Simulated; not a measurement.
# CH2ClNSe (SMILES NC(Cl)=[Se]) at SVWN5/def2-SVP

Aim: the energy change on altering one bond length of CH2ClNSe at SVWN5/def2-SVP, from 2 runs. 

The calculation is run with an electronic-structure code.

120 further runs of the same task are left out: 120 set aside as unsound or not needed. Runs told in other sessions of the task aren't counted.

### Step 1. The structure to begin with

The species is CH2ClNSe (6 atoms), meant as a singlet with charge 0. SMILES: `NC(Cl)=[Se]`. Geometry: relaxed at PBE0-D4/def2-TZVP. This is one conformer, not always the lowest.

Bond lengths: N1–C2 1.331 Å, C2–Cl3 1.738 Å, C2–Se4 1.777 Å, N1–H5 1.006 Å, N1–H6 1.006 Å. Angles: N1–C2–Cl3 111.3°, N1–C2–Se4 125.7°, Cl3–C2–Se4 123.1°, C2–N1–H5 121.6°, C2–N1–H6 118.3°, H5–N1–H6 120.1°.

### Step 2. A single-point energy at SVWN5/def2-SVP

File input.yaml:

```yaml
crystal:
  periodic: [false, false, false]
  atoms:
    - {symbol: "N", position_ang: [-0.536000, 0.516800, 0.164200]}
    - {symbol: C, position_ang: [0.388900, -0.379500, -0.171400]}
    - {symbol: Cl, position_ang: [1.079300, -1.129200, 1.235900]}
    - {symbol: Se, position_ang: [0.883700, -0.787400, -1.828700]}
    - {symbol: H, position_ang: [-0.768000, 0.699100, 1.126000]}
    - {symbol: H, position_ang: [-1.005800, 1.016200, -0.572200]}
basis:
  gaussian: {orbitals: def2-SVP}
hamiltonian: {xc: {name: SVWN5}}
accuracy: high
output: {orbitals: {seedname: orbitals}}
```

On the command line:

```sh
$ dft run input.yaml --threads 1 --pin off --max-ram 2610MiB --events-out events.jsonl --progress --plain --runs-dir runs
```

Output:

```text
Warning: RAYON_NUM_THREADS=1 ignored (pool sized by the plan → 1); use --threads N
Functional definition: SVWN5
  name "SVWN5"
  exchange = slater_x
  correlation = vwn5_c
1816 factors; integrals over basis functions are off by at most 9.1e-9 eV
mean field evaluation 1: about -80256.8352 eV, gradient 5.6e1 eV
mean field evaluation 2: about -80231.2512 eV, gradient 1.1e2 eV
mean field evaluation 4: about -80262.5773 eV, gradient 1.5e1 eV
mean field evaluation 8: about -80263.3179 eV, gradient 4.0e-1 eV
mean field evaluation 16: about -80263.3175 eV, gradient 2.4e-5 eV
mean field -80263.31752691 eV, -2949.6225146835 hartree, gradient 2.6e-8 eV, S^2 0.000000; 0 other end points of the search recorded, 0 dependent functions left out
reference -80263.31752926 eV, -2949.6225147696 hartree; 33, 33 occupied and 55, 55 virtual orbitals, 1816 factors
Total energy: -80263.31752926 eV, -2949.6225147696 hartree
```

Wall time 1.4 s (1 thread of AMD EPYC 9R45 (Zen 5), shared host); peak memory 0.21 GiB.

### Step 3. The distorted shape, same level

File input.yaml:

```yaml
crystal:
  periodic: [false, false, false]
  atoms:
    - {symbol: N, position_ang: [-0.684427, 0.639160, 0.661348]}
    - {symbol: C, position_ang: [0.240473, -0.257140, 0.325748]}
    - {symbol: Cl, position_ang: [0.930873, -1.006840, 1.733048]}
    - {symbol: Se, position_ang: [0.883700, -0.787400, -1.828700]}
    - {symbol: H, position_ang: [-0.916427, 0.821460, 1.623148]}
    - {symbol: H, position_ang: [-1.154227, 1.138560, -0.075052]}
basis:
  gaussian: {orbitals: def2-SVP}
output: {orbitals: {seedname: orbitals}}
accuracy: high
hamiltonian: {xc: {name: SVWN5}}
```

On the command line:

```sh
$ dft run input.yaml --threads 1 --pin off --max-ram 2610MiB --events-out events.jsonl --progress --plain --runs-dir runs
```

Output:

```text
Warning: RAYON_NUM_THREADS=1 ignored (pool sized by the plan → 1); use --threads N
[... 4 set-up lines as earlier in the session ...]
1793 factors; integrals over basis functions are off by at most 4.8e-9 eV
mean field evaluation 1: about -80255.8772 eV, gradient 5.1e1 eV
mean field evaluation 2: about -80236.9421 eV, gradient 9.7e1 eV
mean field evaluation 4: about -80259.5781 eV, gradient 2.5e1 eV
mean field evaluation 8: about -80261.3519 eV, gradient 3.6e-1 eV
mean field evaluation 16: about -80261.3515 eV, gradient 2.5e-5 eV
mean field -80261.35151623 eV, -2949.5502651232 hartree, gradient 3.7e-8 eV, S^2 0.000000; 0 other end points of the search recorded, 0 dependent functions left out
reference -80261.35151866 eV, -2949.5502652128 hartree; 33, 33 occupied and 55, 55 virtual orbitals, 1793 factors
Total energy: -80261.35151866 eV, -2949.5502652128 hartree
```

Run time: 1.3 s. Hardware: 1 thread of AMD EPYC 9R45 (Zen 5), shared host; peak memory 0.21 GiB.

### Step 4. Summary of results

Level: SVWN5/def2-SVP.

```
                                                          quantity           value
                                         first shape: total energy  -2949.62251 Eh
                                          first shape: HOMO energy        -5.00 eV
                                          first shape: LUMO energy        -2.20 eV
                                        first shape: HOMO–LUMO gap         2.80 eV
                                     distorted shape: total energy  -2949.55027 Eh
                                      distorted shape: HOMO energy        -4.50 eV
                                      distorted shape: LUMO energy        -2.95 eV
                                    distorted shape: HOMO–LUMO gap         1.55 eV
energy change with the C2–Se4 bond stretched from 1.777 to 2.310 Å        1.966 eV
```

**Reading.** With the C2–Se4 bond stretched from 1.777 to 2.310 Å the energy rises by 1.97 eV (190 kJ/mol). The first shape isn't relaxed at this level, so the change isn't measured from a minimum.
